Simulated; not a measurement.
# WS (Pm-3m): convergence with smearing width

Aim: find how far smearing width must go before the results for WS settle, at PBE. This setting moves, with any that are tied to it; all else stays.

All numbers are computed with an electronic-structure code; they aren't measurements. Logs are shortened: lines on timing, memory, paths and dates and some standing lists are left out, and cuts for length are marked.

## (1) The crystal as given

Symmetry: Pm-3m, No. 221, cubic system. The conventional cell has a = 3.445 Å, b = 3.445 Å, c = 3.445 Å, α = 90.00°, β = 90.00°, γ = 90.00°. W (site symmetry m-3m) has 8 S at 2.98 Å as nearest neighbours. S (site symmetry m-3m) is surrounded by 8 W at 2.98 Å.

The cell was built by a generator and needn't be a form met in nature.

## (2) With smearing width 0.3 eV

input.yaml reads:

```yaml
crystal:
  lattice:
    - [3.44484848, 0.0, 0.0]
    - [0.0, 3.44484848, 0.0]
    - [0.0, 0.0, 3.44484848]
  atoms:
    - { symbol: W, position: [0.5, 0.5, 0.5] }
    - { symbol: S, position: [0.0, 0.0, 0.0] }
hamiltonian:
  xc: pbe
  pseudopotentials: { kind: paw_fr }
magnetization:
  noncollinear: true
  spin_orbit: true
kpoints:
  mp_grid: { grid: [7, 7, 7] }
scf:
  occupations: { method: fermi_dirac, width: 0.3 }
output:
  forces: true
  stress: true
  eigenvalues: true
```

Potentials or basis: built-in PAW.

The run is started by

```
$ dft run input.yaml --threads 2 --pin off --max-ram 5632MiB --backend cpu --events-out ev --progress --plain --runs-dir out
```

The program printed:

```text
Warning: RAYON_NUM_THREADS=2 ignored (pool sized by the plan → 2); use --threads N
band count auto-derived: 30 (N_el = 20.0; filled up to band 20; 28 by the electrons, moments and atoms)
Engine: dft, aarch64-unknown-linux-gnu
Pseudopotentials: kind: paw_fr
Pseudopotential: W, paw_fr, valence charge 14, recommended cutoff 420 eV (normal), W.paw#standard-fr
Pseudopotential: S, paw_fr, valence charge 6, recommended cutoff 420 eV (normal), S.paw#standard-fr
Functional definition: PBE
  parameter kappa = 0.804
  parameter beta = 0.06672455060314922
  exchange = pbe_x(kappa = kappa, mu = beta*pi^2/3)
  correlation = pbe_c(beta = beta)
non-collinear run that drives no moment, with spin-orbit: no starting moment large enough to seed its density (crystal.atoms[].spin), no starting occupations that ask for one, no magnetisation constraint and no magnetic field, so the semilocal B_xc is pinned to zero
Crystal: 2 atoms, lattice volume = 40.880 Å³
Basis set: ecut = 420 eV, 799 PW (Γ), exchange–correlation on 48×48×48 points (8 copies of the dense FFT grid, shifted against one another)
Bands: 30, of which v1, the nominal top of the filled ones, is band 20 counted from 1 (19 counted from 0)
Symmetry: 48 space group operations + 48 with time reversal
Magnetic group: BNS 221.93 (UNI 1595), of the structure as read, at distance tolerance 3.4e-5 Å
[... 19 lines left out ...]
SCF 1 converged in 8 iterations: F = -11309.252184 eV  dr2 = 5.86e-9
SCF converged after 8 iterations
Magnetization: |M| = 0.0000 μB,  M = (+0.0000, +0.0000, +0.0000) μB
Absolute magnetization: 0.0000 μB (∫|m|)
  site 0: m = (+0.0000, +0.0000, +0.0000) μB, |m| = 0.0000 μB  (R = 1.23 Å)
  site 1: m = (+0.0000, +0.0000, +0.0000) μB, |m| = 0.0000 μB  (R = 1.23 Å)
Free energy (F): -11309.252184 eV
Harris-Foulkes:  -11309.252184 eV  (|F-HF|=4.19e-9)
Internal energy: -11308.494030 eV  (E = F + TS)
E sigma→0 (E₀):  -11308.873107 eV
Entropy (-TS):   -0.758154 eV (-379.077 meV/atom)
Fermi energy:    12.039132 eV
--- Per-component energies (eV) ---
  E_band       = -201.720494
  E_kinetic    = 542.466277
  E_local      = -1035.710011  (includes V_loc(G=0)·N_el)
  E_nonlocal   = 26.975924
  E_hartree    = 355.166832
  E_xc         = -356.335803
  E_vxc        = -316.446973  (∫ρ·V_xc dr)
  E_paw        = -9183.712039  (= ΣΔE_a)
  E_vpaw       = -129.341952  (= ΣTr[D̂ρ^β])
  E_aug_tail   = -0.000067  (compensation charges beyond the density's cutoff)
  E_ewald      = -1657.345143
  E_smearing   = -0.758154  (= −TS)
  E_closure    = 0.000000  (closes the sum)
  Σ components = -11309.252184   (vs F -11309.252184, Δ=0.00e0)
--- Forces (eV/Å), atoms counted from 1 ---
  atom   1  W      0.00000000    -0.00000000     0.00000000
  atom   2  S     -0.00000000    -0.00000000     0.00000000
  max |Σ_I F_I| component: 1.10e-29 eV/Å
--- Stress (GPa, compression-positive) ---
      -32.022355      -0.000000      -0.000000
        0.000000     -32.022355       0.000000
        0.000000       0.000000     -32.022355
  P = ⅓ Tr σ = -32.0224 GPa (-320.224 kbar)
--- Band table (eV; the first three rows and the last of 20) ---
  k-point 0: bands = ["-62.5387", "-62.5387", "-33.9207", "-33.9207", "-24.0652", "-24.0652", "-24.0652", "-24.0652", "-2.4280", "-2.4280", "9.5443", "9.5443", "9.5677", "9.5677", "9.5677", "9.5677", "9.7858", "9.7858", "9.7858", "9.7858", "11.1270", "11.1270", "12.6018", "12.6018", "12.6018", "12.6018", "13.0898", "13.0898", "20.5442", "20.5442"]
  k-point 1: bands = ["-62.5383", "-62.5383", "-33.9228", "-33.9228", "-24.0784", "-24.0784", "-24.0635", "-24.0635", "-2.2715", "-2.2715", "7.8838", "7.8838", "9.4300", "9.4300", "9.5626", "9.5626", "9.7019", "9.7019", "10.3704", "10.3704", "12.4943", "12.4943", "12.7145", "12.7145", "12.8976", "12.8976", "13.3040", "13.3040", "19.9235", "19.9235"]
  k-point 2: bands = ["-62.5373", "-62.5373", "-33.9276", "-33.9276", "-24.1077", "-24.1077", "-24.0596", "-24.0596", "-1.8751", "-1.8751", "6.0820", "6.0820", "9.0805", "9.0805", "9.2120", "9.2120", "9.9372", "9.9372", "11.5725", "11.5725", "12.8846", "12.8846", "13.5515", "13.5515", "13.8847", "13.8847", "14.0544", "14.0544", "18.7538", "18.7538"]
  k-point 19: bands = ["-62.5323", "-62.5323", "-33.9518", "-33.9518", "-24.1452", "-24.1452", "-24.1449", "-24.1449", "-0.4503", "-0.4503", "6.4321", "6.4321", "6.4512", "6.4512", "6.6432", "6.6432", "12.3585", "12.3585", "13.1582", "13.1582", "13.1732", "13.1732", "14.3149", "14.3149", "14.7063", "14.7063", "15.1669", "15.1669", "15.7758", "15.7758"]
```

It took 1.9 s on 2 threads of Arm Neoverse V1, shared host; peak memory 0.38 GiB.

What came out:

```
Free energy            : -11309.2522 eV
Pressure               : -32.0 GPa
Band gap on the k mesh : none (metal or under the smearing width)
```

## (3) With smearing width 0.2 eV

Changes to input.yaml since step 2:

```diff
@@ -17,3 +17,3 @@
 scf:
-  occupations: { method: fermi_dirac, width: 0.3 }
+  occupations: { method: fermi_dirac, width: 0.2 }
 output:
```

Potentials or basis: built-in PAW.

The run is started by

```
$ dft run input.yaml --threads 2 --pin off --max-ram 5632MiB --backend cpu --events-out ev --progress --plain --runs-dir out
```

Run time: 2.9 s. Hardware: 2 threads of Arm Neoverse V1, shared host; peak memory 0.39 GiB.

What came out:

| Property | Result |
| --- | --- |
| Free energy | -11309.0328 eV |
| Pressure | -33.1 GPa |
| Band gap on the k mesh | none (metal or under the smearing width) |

## (4) With smearing width 0.15 eV

Changes to input.yaml since step 3:

```diff
@@ -17,3 +17,3 @@
 scf:
-  occupations: { method: fermi_dirac, width: 0.2 }
+  occupations: { method: fermi_dirac, width: 0.15 }
 output:
```

The run is started by

```
$ dft run input.yaml --threads 2 --pin off --max-ram 5632MiB --backend cpu --events-out ev --progress --plain --runs-dir out
```

Run time: 1.7 s. Hardware: 2 threads of Arm Neoverse V1, shared host; peak memory 0.38 GiB.

What came out:

* Free energy: -11308.9503 eV
* Pressure: -33.5 GPa
* Band gap on the k mesh: none (metal or under the smearing width)

## (5) With smearing width 0.1 eV

Changes to input.yaml since step 4:

```diff
@@ -17,3 +17,3 @@
 scf:
-  occupations: { method: fermi_dirac, width: 0.15 }
+  occupations: { method: fermi_dirac, width: 0.1 }
 output:
```

The run is started by

```
$ dft run input.yaml --threads 2 --pin off --max-ram 5632MiB --backend cpu --events-out ev --progress --plain --runs-dir out
```

It took 1.9 s on 2 threads of Arm Neoverse V1, shared host; peak memory 0.38 GiB.

Results:

* Free energy: -11308.8891 eV
* Pressure: -33.9 GPa
* Band gap on the k mesh: none (metal or under the smearing width)

## (6) With smearing width 0.05 eV

Changes to input.yaml since step 5:

```diff
@@ -17,3 +17,3 @@
 scf:
-  occupations: { method: fermi_dirac, width: 0.1 }
+  occupations: { method: fermi_dirac, width: 0.05 }
 output:
```

Potentials or basis: built-in PAW.

The run is started by

```
$ dft run input.yaml --threads 2 --pin off --max-ram 5632MiB --backend cpu --events-out ev --progress --plain --runs-dir out
```

Wall time 1.7 s (2 threads of Arm Neoverse V1, shared host); peak memory 0.38 GiB.

Results (log left out):

```
Free energy            : -11308.8506 eV
Pressure               : -34.1 GPa
Band gap on the k mesh : none (metal or under the smearing width)
```

## (7) With smearing width 0.025 eV

Changes to input.yaml since step 6:

```diff
@@ -17,3 +17,3 @@
 scf:
-  occupations: { method: fermi_dirac, width: 0.05 }
+  occupations: { method: fermi_dirac, width: 0.025 }
 output:
```

The run is started by

```
$ dft run input.yaml --threads 2 --pin off --max-ram 5632MiB --backend cpu --events-out ev --progress --plain --runs-dir out
```

Wall time 1.7 s (2 threads of Arm Neoverse V1, shared host); peak memory 0.38 GiB.

The run converged. Its results:

| Quantity | Value |
| --- | --- |
| Free energy | -11308.8386 eV |
| Pressure | -34.1 GPa |
| Band gap on the k mesh | none (metal or under the smearing width) |

## (8) With smearing width 0.01 eV

Changes to input.yaml since step 7:

```diff
@@ -17,3 +17,3 @@
 scf:
-  occupations: { method: fermi_dirac, width: 0.025 }
+  occupations: { method: fermi_dirac, width: 0.01 }
 output:
```

The run is started by

```
$ dft run input.yaml --threads 2 --pin off --max-ram 5632MiB --backend cpu --events-out ev --progress --plain --runs-dir out
```

Wall time 1.7 s (2 threads of Arm Neoverse V1, shared host); peak memory 0.38 GiB.

It converged, with:

- Free energy: -11308.8338 eV
- Pressure: -34.2 GPa
- Band gap on the k mesh: none (metal or under the smearing width)

## (9) With smearing width 0.005 eV

Changes to input.yaml since step 8:

```diff
@@ -17,3 +17,3 @@
 scf:
-  occupations: { method: fermi_dirac, width: 0.01 }
+  occupations: { method: fermi_dirac, width: 0.005 }
 output:
```

Potentials or basis: built-in PAW.

The run is started by

```
$ dft run input.yaml --threads 2 --pin off --max-ram 5632MiB --backend cpu --events-out ev --progress --plain --runs-dir out
```

Run time: 1.7 s. Hardware: 2 threads of Arm Neoverse V1, shared host; peak memory 0.38 GiB.

Results (log left out):

- Free energy: -11308.8328 eV
- Pressure: -34.2 GPa
- Band gap on the k mesh: none (metal or under the smearing width)

## (10) Summary

```
smearing width  energy less the tightest run, at zero smearing (meV/atom)  pressure (GPa)  SCF cycles  CPU time (s)  peak memory (GiB)
        0.3 eV                                                     -20.41          -32.02           8           3.6               0.38
        0.2 eV                                                      -8.03          -33.10           9           5.5               0.39
       0.15 eV                                                      -4.78          -33.54           7           3.3               0.38
        0.1 eV                                                      -3.54          -33.89           8           3.7               0.38
       0.05 eV                                                      -2.11          -34.09           7           3.3               0.38
      0.025 eV                                                      -0.72          -34.14           7           3.3               0.38
       0.01 eV                                                      -0.19          -34.15           7           3.3               0.38
      0.005 eV                                                       0.00          -34.16           7           3.3               0.38
```

Against the tightest run, the energy stays within 1 meV/atom from 0.025 eV on; the pressure stays within 0.1 GPa from 0.05 eV on. Narrower smearing needs a denser k mesh, so at a fixed mesh the narrowest width isn't the most accurate. The tightest run that finished is the yardstick and may itself not be fully converged.

Caveats: the pressure on the cell as given is tens of GPa.
